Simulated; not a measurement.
# LaF: a trial structure relaxed

Where does this trial cell of LaF go when cell and atoms are let free, and does the end survive a random kick?

Program: an electronic-structure code. Level of theory: DFT PBE, scalar-relativistic, plane waves, PAW. These are calculated values, not measurements.

## Step 1: The system as given

Symmetry: P4/mmm, No. 123, tetragonal system. The conventional cell has a = 3.042 Å, b = 3.042 Å, c = 4.597 Å, α = 90.00°, β = 90.00°, γ = 90.00°. La (site symmetry 4/mmm) has 4 F at 2.15 Å as nearest neighbours. Around F (site symmetry 4/mmm) lie 4 La at 2.15 Å.

Structure file:

```
La F
1.0
     3.04232    0.00000    0.00000
     0.00000    3.04232    0.00000
     0.00000    0.00000    4.59671
La F
1 1
Cartesian
  0.0000 0.0000 2.2984
  1.5212 1.5212 2.2984
```

A structure generator made this guess: random cell by space group and Wyckoff sites (P4/mmm, No. 123). Its size is a rough estimate.

## Step 2: Probe: one point on a coarse mesh

File input.yaml:

```yaml
crystal:
  lattice:
    - [3.04232303, 0.0, 0.0]
    - [0.0, 3.04232303, 0.0]
    - [0.0, 0.0, 4.59671179]
  atoms:
    - { symbol: La, position: [0.0, 0.0, 0.5] }
    - { symbol: F, position: [0.5, 0.5, 0.5] }
basis:
  ecutwfc: 420
kpoints:
  mp_grid: { grid: [6, 6, 4] }
hamiltonian:
  xc: pbe
scf:
  occupations: { method: gaussian, width: 0.1 }
  lower_state_search: "off"
output:
  forces: true
  stress: true
  eigenvalues: true
```

On the command line:

```sh
dft run input.yaml --threads 1 --pin off --max-ram 2560MiB --backend cpu --events-out ev --progress --plain --runs-dir out
```

Output, shortened:

```text
[...]
SCF converged after 7 iterations
Free energy (F): -7057.225454 eV
[...]
E sigma→0 (E₀):  -7057.219610 eV
Entropy (-TS):   -0.011689 eV (-5.844 meV/atom)
Fermi energy:    11.694899 eV
[...]
--- Forces (eV/Å), atoms counted from 1 ---
  atom   1  La     0.00000000     0.00000000     0.00000000
  atom   2  F      0.00000000    -0.00000000    -0.00000000
[...]
--- Stress (GPa, compression-positive) ---
       77.694837       0.000000      -0.000000
        0.000000      77.694837      -0.000000
       -0.000000      -0.000000      -6.239906
  P = ⅓ Tr σ = 49.7166 GPa (497.166 kbar)
--- Band table (eV; the first three rows and the last of 30) ---
  k-point 0: bands = ["-23.2430", "-15.7975", "-5.9254", "-5.6507", "-5.6507", "2.4024", "3.4386", "3.4386", "8.7635", "8.8539", "13.0142", "13.8227", "14.0545"]
[...]
```

It took 0.76 s on 1 thread of Intel Xeon 6975P-C (Granite Rapids), shared host; peak memory 0.35 GiB.

From the probe: pressure 49.7 GPa, largest force 0.00 eV/Å, gap on this mesh none (metal). A cheap, loose relaxation comes first.

## Step 3: Coarse relaxation

Edit input.yaml of step 2 so:

```diff
@@ -21 +21,6 @@
   eigenvalues: true
+relax:
+  adjacent_minimum: "off"
+  f_tol: 0.04
+  max_steps: 70
+  cell: { stress_tol: 0.4 }
```

On the command line:

```sh
dft run input.yaml --threads 1 --pin off --max-ram 2560MiB --backend cpu --events-out ev --progress --plain --runs-dir out
```

Output:

```text
Warning: RAYON_NUM_THREADS=1 ignored (pool sized by the plan → 1); use --threads N
Engine: dft, x86_64-unknown-linux-gnu
Pseudopotentials: kind: paw
Pseudopotential: La, paw, valence charge 11, recommended cutoff 420 eV (normal), La.paw
Pseudopotential: F, paw, valence charge 7, recommended cutoff 420 eV (normal), F.paw
Functional definition: PBE
  parameter kappa = 0.804
  parameter beta = 0.06672455060314922
  exchange = pbe_x(kappa = kappa, mu = beta*pi^2/3)
  correlation = pbe_c(beta = beta)
Crystal: 2 atoms, lattice volume = 42.546 Å³
Basis set: ecut = 420 eV, 831 PW (Γ), exchange–correlation on 48×48×64 points (8 copies of the dense FFT grid, shifted against one another)
Bands: 13, of which v1, the nominal top of the filled ones, is band 9 counted from 1 (8 counted from 0)
Symmetry: 16 space group operations
Space group: P4/mmm (ITA 123), of the structure as read, at distance tolerance 3.5e-5 Å
k-points: 30 of 144
Non-local potential: La, projectors of the file, l = 0: 3, l = 1: 2, l = 2: 2, l = 3: 3
Non-local potential: F, projectors of the file, l = 0: 2, l = 1: 2, l = 2: 1
PAW form: soft (Blöchl's): semilocal exchange-correlation on the pseudo side does not see the compensation charge
PAW one-centre angular grid: La, 590 points (default); XC on 64 Gauss nodes
PAW one-centre angular grid: F, 110 points (default); XC on 64 Gauss nodes
Initial density: superposition of atomic densities (neutral atoms: chi_scale 0, normalization atom), corrected by the library's trained network
Initial wavefunctions: pseudopotential atomic-orbital guess
Functional: x = pbe(κ = 0.804, μ = 0.2195149727645171), c = pbe(β = 0.06672455060314922)
SCF iter   1: F=—  HF=-7057.226806 eV  |F-HF|=—  |Δ(HF+E_count)|=         —  Δρ=7.22e-3  dr2=2.04e-2  ethr=1.77e-3  ⟨swp⟩=4.0  Hψ=2043  notcnv=0
preconditioner: auto → none  [metal: Δε(μ)=0.056 eV  Ē_g=13.168 eV  σ=0.100 eV  W_gap=0.30  n_scr=6 (ndim 8)  ℏωp=21.3 eV  f_vac=0.000  D(μ)=2.16/eV (n_scr^D=20)  sad-step TF]
SCF iter   2: F=—  HF=-7057.226063 eV  |F-HF|=—  |Δ(HF+E_count)|=   7.43e-4  Δρ=4.23e-3  dr2=9.44e-3  ethr=1.13e-4  ⟨swp⟩=2.0  Hψ=728  notcnv=0  defer=1
SCF iter   3: F=—  HF=-7057.226165 eV  |F-HF|=—  |Δ(HF+E_count)|=   1.03e-4  Δρ=2.06e-3  dr2=2.27e-3  ethr=5.25e-5  ⟨swp⟩=2.0  Hψ=715  notcnv=0  defer=1
SCF iter   4: F=—  HF=-7057.225409 eV  |F-HF|=—  |Δ(HF+E_count)|=   7.56e-4  Δρ=5.12e-4  dr2=5.69e-5  ethr=1.26e-5  ⟨swp⟩=2.1  Hψ=732  notcnv=0  defer=1
SCF iter   5: F=—  HF=-7057.225462 eV  |F-HF|=—  |Δ(HF+E_count)|=   5.29e-5  Δρ=3.61e-4  dr2=4.28e-5  ethr=3.16e-7  ⟨swp⟩=2.1  Hψ=678  notcnv=0  defer=1
SCF iter   6: F=—  HF=-7057.225454 eV  |F-HF|=—  |Δ(HF+E_count)|=   8.22e-6  Δρ=4.52e-5  dr2=5.19e-7  ethr=2.38e-7  ⟨swp⟩=2.2  Hψ=613  notcnv=0  defer=1
SCF iter   7: F=-7057.225454 eV  HF=-7057.225454 eV  |F-HF|=1.21e-8  |Δ(HF+E_count)|=   4.75e-8  Δρ=8.14e-6  dr2=1.33e-8  ethr=5.56e-10  ⟨swp⟩=7.1  Hψ=2177  notcnv=0
SCF 1 converged in 7 iterations: F = -7057.225454 eV  dr2 = 1.33e-8
relax step   1: F+E_penalty+E_count = -7057.22545405 eV  Δ(F+E_penalty+E_count) = +0.000e0 eV  max|allowed force component| = 8.825e-29 eV/Å  Δτ_max = 0.0000 Å  P = +49.717 GPa  Ω = 42.546 Å³  (7 SCF iters, dr2 threshold 1.00e-7 eV, accepted)
Crystal: 2 atoms, lattice volume = 46.553 Å³
Basis set: ecut = 420 eV, 919 PW (Γ), exchange–correlation on 48×48×64 points (8 copies of the dense FFT grid, shifted against one another)
Initial density: handed on by an earlier stage of this run
Initial wavefunctions: those handed on with the density
iter 1 solved again at ethr=3.65e-4 eV; its pass at ethr=3.10e-3 eV (dr2=6.56e-2 eV) is discarded
SCF iter   1: F=—  HF=-7058.790450 eV  |F-HF|=—  |Δ(HF+E_count)|=         —  Δρ=1.01e-2  dr2=6.56e-2  ethr=3.65e-4  ⟨swp⟩=1.1  Hψ=3651  notcnv=0
preconditioner: auto → none  [metal: Δε(μ)=0.051 eV  Ē_g=12.680 eV  σ=0.100 eV  W_gap=0.28  n_scr=6 (ndim 8)  ℏωp=20.4 eV  f_vac=0.000  D(μ)=2.08/eV (n_scr^D=20)]
SCF iter   2: F=—  HF=-7058.767721 eV  |F-HF|=—  |Δ(HF+E_count)|=   2.27e-2  Δρ=5.54e-3  dr2=7.48e-3  ethr=3.65e-4  ⟨swp⟩=3.4  Hψ=828  notcnv=0
SCF iter   3: F=—  HF=-7058.766085 eV  |F-HF|=—  |Δ(HF+E_count)|=   1.64e-3  Δρ=1.93e-3  dr2=1.55e-3  ethr=4.15e-5  ⟨swp⟩=2.5  Hψ=808  notcnv=0
SCF iter   4: F=—  HF=-7058.765777 eV  |F-HF|=—  |Δ(HF+E_count)|=   3.08e-4  Δρ=1.40e-3  dr2=5.10e-4  ethr=8.62e-6  ⟨swp⟩=2.0  Hψ=621  notcnv=0
SCF iter   5: F=—  HF=-7058.765654 eV  |F-HF|=—  |Δ(HF+E_count)|=   1.23e-4  Δρ=1.43e-4  dr2=6.11e-6  ethr=2.84e-6  ⟨swp⟩=2.0  Hψ=621  notcnv=0
SCF iter   6: F=—  HF=-7058.765642 eV  |F-HF|=—  |Δ(HF+E_count)|=   1.16e-5  Δρ=3.88e-5  dr2=1.13e-6  ethr=3.40e-8  ⟨swp⟩=2.2  Hψ=669  notcnv=0
SCF iter   7: F=-7058.765642 eV  HF=-7058.765642 eV  |F-HF|=5.26e-9  |Δ(HF+E_count)|=   3.25e-7  Δρ=3.91e-6  dr2=9.37e-9  ethr=1.11e-9  ⟨swp⟩=4.6  Hψ=1962  notcnv=0
the search or the solves at the SCF's close seem to have found levels that the self-consistency loop had missed (the run counts 1). By its estimate they hold under 1e-12 electrons; where the run keeps them, the occupations were computed again with them
SCF 2 converged in 7 iterations: F = -7058.765642 eV  dr2 = 9.37e-9
relax step   2: F+E_penalty+E_count = -7058.76564195 eV  Δ(F+E_penalty+E_count) = -1.540e0 eV  max|allowed force component| = 2.465e-30 eV/Å  Δτ_max = 0.0000 Å  P = +25.314 GPa  Ω = 46.553 Å³  energy of the carried Pulay correction = -5.310e-3 eV  (7 SCF iters, dr2 threshold 2.00e-7 eV, accepted)
Crystal: 2 atoms, lattice volume = 49.134 Å³
Basis set: ecut = 420 eV, 959 PW (Γ), exchange–correlation on 48×48×64 points (8 copies of the dense FFT grid, shifted against one another)
iter 1 solved again at ethr=2.33e-4 eV; its pass at ethr=3.10e-3 eV (dr2=4.19e-2 eV) is discarded
SCF iter   1: F=—  HF=-7059.614775 eV  |F-HF|=—  |Δ(HF+E_count)|=         —  Δρ=8.38e-3  dr2=4.13e-2  ethr=2.33e-4  ⟨swp⟩=1.9  Hψ=3964  notcnv=0
preconditioner: auto → none  [metal: Δε(μ)=0.009 eV  Ē_g=12.171 eV  σ=0.100 eV  W_gap=0.05  n_scr=6 (ndim 8)  ℏωp=19.8 eV  f_vac=0.000  D(μ)=2.75/eV (n_scr^D=28)]
SCF iter   2: F=—  HF=-7059.602142 eV  |F-HF|=—  |Δ(HF+E_count)|=   1.26e-2  Δρ=3.56e-3  dr2=3.70e-3  ethr=2.29e-4  ⟨swp⟩=3.8  Hψ=844  notcnv=0
SCF iter   3: F=—  HF=-7059.601576 eV  |F-HF|=—  |Δ(HF+E_count)|=   5.66e-4  Δρ=1.47e-3  dr2=5.40e-4  ethr=2.05e-5  ⟨swp⟩=3.0  Hψ=789  notcnv=0
SCF iter   4: F=—  HF=-7059.601566 eV  |F-HF|=—  |Δ(HF+E_count)|=   1.00e-5  Δρ=1.98e-4  dr2=1.28e-5  ethr=3.00e-6  ⟨swp⟩=2.6  Hψ=605  notcnv=0
SCF iter   5: F=—  HF=-7059.601531 eV  |F-HF|=—  |Δ(HF+E_count)|=   3.46e-5  Δρ=1.63e-4  dr2=8.56e-6  ethr=7.13e-8  ⟨swp⟩=2.0  Hψ=659  notcnv=0
SCF iter   6: F=—  HF=-7059.601529 eV  |F-HF|=—  |Δ(HF+E_count)|=   2.17e-6  Δρ=2.87e-5  dr2=3.97e-7  ethr=4.76e-8  ⟨swp⟩=2.0  Hψ=620  notcnv=0
SCF iter   7: F=-7059.601529 eV  HF=-7059.601529 eV  |F-HF|=7.27e-10  |Δ(HF+E_count)|=   5.54e-8  Δρ=3.74e-6  dr2=6.36e-9  ethr=1.11e-9  ⟨swp⟩=7.2  Hψ=2223  notcnv=0
SCF 3 converged in 7 iterations: F = -7059.601529 eV  dr2 = 6.36e-9
relax step   3: F+E_penalty+E_count = -7059.60152902 eV  Δ(F+E_penalty+E_count) = -8.359e-1 eV  max|allowed force component| = 9.072e-30 eV/Å  Δτ_max = 0.0000 Å  P = +10.269 GPa  Ω = 49.134 Å³  energy of the carried Pulay correction = -8.243e-3 eV  (7 SCF iters, dr2 threshold 2.00e-7 eV, accepted)
[... 11 lines left out ...]
relax step   4: F+E_penalty+E_count = -7059.90281949 eV  Δ(F+E_penalty+E_count) = -3.013e-1 eV  max|allowed force component| = 4.610e-30 eV/Å  Δτ_max = 0.0000 Å  P = +3.597 GPa  Ω = 49.451 Å³  energy of the carried Pulay correction = -8.264e-3 eV  (6 SCF iters, dr2 threshold 2.00e-7 eV, accepted)
[... 11 lines left out ...]
relax step   5: F+E_penalty+E_count = -7059.99338714 eV  Δ(F+E_penalty+E_count) = -9.057e-2 eV  max|allowed force component| = 6.311e-30 eV/Å  Δτ_max = 0.0000 Å  P = +0.212 GPa  Ω = 48.586 Å³  energy of the carried Pulay correction = -6.854e-3 eV  (6 SCF iters, dr2 threshold 2.00e-7 eV, accepted)
[... 10 lines left out ...]
relax step   6: F+E_penalty+E_count = -7059.99847374 eV  Δ(F+E_penalty+E_count) = -5.087e-3 eV  max|allowed force component| = 1.775e-30 eV/Å  Δτ_max = 0.0000 Å  P = +0.006 GPa  Ω = 47.988 Å³  energy of the carried Pulay correction = -6.014e-3 eV  (6 SCF iters, dr2 threshold 2.00e-7 eV, accepted)
[... 12 lines left out ...]
relax step   7: F+E_penalty+E_count = -7060.12123949 eV  Δ(F+E_penalty+E_count) = -1.228e-1 eV  max|allowed force component| = 1.479e-30 eV/Å  Δτ_max = 0.0000 Å  P = +3.164 GPa  Ω = 47.988 Å³  stress off target by 4.69e0 GPa  SCF on the basis re-selected at this cell (its energy is not comparable with the rows above)  (7 SCF iters)
[... 12 lines left out ...]
relax step   8: F+E_penalty+E_count = -7060.14533887 eV  Δ(F+E_penalty+E_count) = -2.410e-2 eV  max|allowed force component| = 1.578e-30 eV/Å  Δτ_max = 0.0000 Å  P = +0.698 GPa  Ω = 49.395 Å³  energy of the carried Pulay correction = -2.412e-3 eV  (6 SCF iters, dr2 threshold 2.00e-7 eV, accepted)
[... 11 lines left out ...]
relax step   9: F+E_penalty+E_count = -7060.14689102 eV  Δ(F+E_penalty+E_count) = -1.552e-3 eV  max|allowed force component| = 9.072e-30 eV/Å  Δτ_max = 0.0000 Å  P = -0.028 GPa  Ω = 49.690 Å³  energy of the carried Pulay correction = -2.968e-3 eV  (6 SCF iters, dr2 threshold 2.00e-7 eV, accepted)
iter 1 solved again at ethr=1.17e-7 eV; its pass at ethr=3.10e-3 eV (dr2=2.10e-5 eV) is discarded
SCF iter   1: F=—  HF=-7060.150326 eV  |F-HF|=—  |Δ(HF+E_count)|=         —  Δρ=3.26e-4  dr2=7.59e-6  ethr=1.17e-7  ⟨swp⟩=3.0  Hψ=2972  notcnv=0
preconditioner: auto → none  [metal: Δε(μ)=0.047 eV  Ē_g=11.528 eV  σ=0.100 eV  W_gap=0.26  n_scr=6 (ndim 8)  ℏωp=19.7 eV  f_vac=0.000  D(μ)=3.31/eV (n_scr^D=28)]
SCF iter   2: F=—  HF=-7060.150550 eV  |F-HF|=—  |Δ(HF+E_count)|=   2.25e-4  Δρ=1.47e-4  dr2=3.74e-6  ethr=4.22e-8  ⟨swp⟩=2.0  Hψ=609  notcnv=0
SCF iter   3: F=—  HF=-7060.150557 eV  |F-HF|=—  |Δ(HF+E_count)|=   7.11e-6  Δρ=9.70e-5  dr2=1.50e-6  ethr=2.08e-8  ⟨swp⟩=2.0  Hψ=621  notcnv=0
SCF iter   4: F=—  HF=-7060.150560 eV  |F-HF|=—  |Δ(HF+E_count)|=   2.54e-6  Δρ=1.05e-5  dr2=1.82e-8  ethr=8.36e-9  ⟨swp⟩=2.0  Hψ=621  notcnv=0
SCF iter   5: F=—  HF=-7060.150560 eV  |F-HF|=—  |Δ(HF+E_count)|=   3.88e-8  Δρ=4.18e-6  dr2=2.09e-9  ethr=1.01e-10  ⟨swp⟩=2.3  Hψ=635  notcnv=0
SCF iter   6: F=-7060.150560 eV  HF=-7060.150560 eV  |F-HF|=2.08e-10  |Δ(HF+E_count)|=   6.56e-9  Δρ=8.18e-7  dr2=9.99e-11  ethr=7.11e-12  ⟨swp⟩=4.3  Hψ=1358  notcnv=0
SCF 10 converged in 6 iterations: F = -7060.150560 eV  dr2 = 9.99e-11
relax step  10: F+E_penalty+E_count = -7060.15055999 eV  Δ(F+E_penalty+E_count) = -3.669e-3 eV  max|allowed force component| = 3.747e-29 eV/Å  Δτ_max = 0.0000 Å  P = +0.020 GPa  Ω = 49.690 Å³  stress off target by 1.14e-1 GPa  SCF on the basis re-selected at this cell (its energy is not comparable with the rows above)  (6 SCF iters)
basis re-selected at this cell: Δ(F+E_penalty+E_count) = -3.669e-3 eV, ΔP = +0.048 GPa vs the last step (what re-selecting the basis moved, of the pressure what is left beyond the Pulay correction that the steps carried, after the strain that the cell walked since its last selection, with what the two solves' SCF thresholds leave and, on support functions, any second-order correction that the steps lacked; it is no measure of the basis error at this ecutwfc). This SCF's stress stands 1.14e-1 GPa from its target on what of the cell is left free (relax.cell.stress_tol is 4.00e-1 GPa) and its largest allowed force component is 3.75e-29 eV/Å (relax.f_tol is 4.00e-2 eV/Å): within both
SCF converged after 6 iterations
Free energy (F): -7060.150560 eV
Harris-Foulkes:  -7060.150560 eV  (|F-HF|=2.08e-10)
Internal energy: -7060.134013 eV  (E = F + TS)
E sigma→0 (E₀):  -7060.142286 eV
Entropy (-TS):   -0.016547 eV (-8.274 meV/atom)
Fermi energy:    9.648832 eV
--- Per-component energies (eV) ---
  E_band       = -93.598644
  E_kinetic    = 398.670154
  E_local      = -1110.161559  (includes V_loc(G=0)·N_el)
  E_nonlocal   = 169.542444
  E_hartree    = 413.654638
  E_xc         = -218.533454
  E_vxc        = -249.067032  (∫ρ·V_xc dr)
  E_paw        = -5617.237432  (= ΣΔE_a)
  E_vpaw       = -129.893790  (= ΣTr[D̂ρ^β])
  E_aug_tail   = 0.002051  (compensation charges beyond the density's cutoff)
  E_ewald      = -1096.070855
  E_smearing   = -0.016547  (= −TS)
  E_closure    = 0.000000  (closes the sum)
  Σ components = -7060.150560   (vs F -7060.150560, Δ=0.00e0)
--- Forces (eV/Å), atoms counted from 1 ---
  atom   1  La     0.00000000     0.00000000     0.00000000
  atom   2  F      0.00000000     0.00000000     0.00000000
  max |Σ_I F_I| component: 7.65e-29 eV/Å
--- Stress (GPa, compression-positive) ---
        0.087417      -0.000000       0.000000
       -0.000000       0.087417      -0.000000
        0.000000      -0.000000      -0.114177
  P = ⅓ Tr σ = 0.0202 GPa (0.202 kbar)
--- Band table (eV; the first three rows and the last of 30) ---
  k-point 0: bands = ["-24.0036", "-16.0860", "-7.3199", "-7.3199", "-7.2991", "2.5000", "2.5000", "2.8556", "7.3968", "8.2937", "10.7779", "10.8640", "10.9682"]
  k-point 1: bands = ["-23.9814", "-16.0808", "-7.5983", "-7.2968", "-7.2968", "2.5073", "2.5073", "2.6979", "8.4709", "8.9129", "10.6902", "10.8311", "11.0361"]
  k-point 2: bands = ["-23.9590", "-16.0756", "-7.8770", "-7.2735", "-7.2735", "2.5147", "2.5147", "2.5606", "8.6769", "10.5763", "10.7740", "11.0597", "11.1839"]
  k-point 29: bands = ["-23.6699", "-16.2471", "-8.2731", "-8.2731", "-7.5591", "2.5470", "2.8917", "2.8917", "8.8321", "8.8321", "10.8564", "10.8564", "10.8888"]
--- Relaxed structure (8 steps of the walk, 8 accepted, 2 SCFs on fresh bases) ---
  F+E_penalty+E_count = -7060.15055999 eV   max|allowed force component| = 3.747e-29 eV/Å   (the final SCF, on the basis selected at the relaxed cell)
  cell:  # Å, volume = 49.6903 Å³
    - [3.5857489724066847, -1.4685922163694612e-34, -8.653962913653214e-33]
    - [-1.4685922163694612e-34, 3.5857489724066847, -9.178701352309134e-35]
    - [-1.4089825018643487e-32, -1.386829876610714e-34, 3.8646642915855502]
  atoms:
    - { symbol: La, position: [3.2301411375351315e-36, 3.196139651877126e-35, 0.5] }
    - { symbol: F, position: [0.5000000000000001, 0.5000000000000001, 0.5] }
```

It took 8.7 s on 1 thread of Intel Xeon 6975P-C (Granite Rapids), shared host; peak memory 0.38 GiB.

Step by step:

| step | energy from step 1 (eV/cell) | largest force component (eV/Å) | pressure (GPa) | volume (Å³) |
| --- | --- | --- | --- | --- |
| 1 | 0.0000 | 0.0000 | 49.72 | 42.55 |
| 2 | -1.5402 | 0.0000 | 25.31 | 46.55 |
| 3 | -2.3761 | 0.0000 | 10.27 | 49.13 |
| 4 | -2.6774 | 0.0000 | 3.60 | 49.45 |
| 5 | -2.7679 | 0.0000 | 0.21 | 48.59 |
| 6 | -2.7730 | 0.0000 | 0.01 | 47.99 |
| 7 | -2.8958 | 0.0000 | 3.16 | 47.99 |
| 8 | -2.9199 | 0.0000 | 0.70 | 49.39 |
| 9 | -2.9214 | 0.0000 | -0.03 | 49.69 |
| 10 | -2.9251 | 0.0000 | 0.02 | 49.69 |

Step 1 is the start. Steps 7, 10 each repeat the geometry before them on a plane-wave basis chosen anew, so the energy can jump there without any move.

|  | before | after | change |
| --- | --- | --- | --- |
| a (Å) | 3.042 | 3.586 | +17.9 % |
| b (Å) | 3.042 | 3.586 | +17.9 % |
| c (Å) | 4.597 | 3.865 | -15.9 % |
| volume (Å³/atom) | 21.27 | 24.85 | +16.8 % |
| shortest distance (Å) | 2.151 | 2.536 | +17.9 % |
| space group (0.01 Å) | P4/mmm | P4/mmm | same |


Forces and stress were held to the start's 16 operations: a distortion of lower symmetry was not tested.

(Part 1 of 3 ends here.)
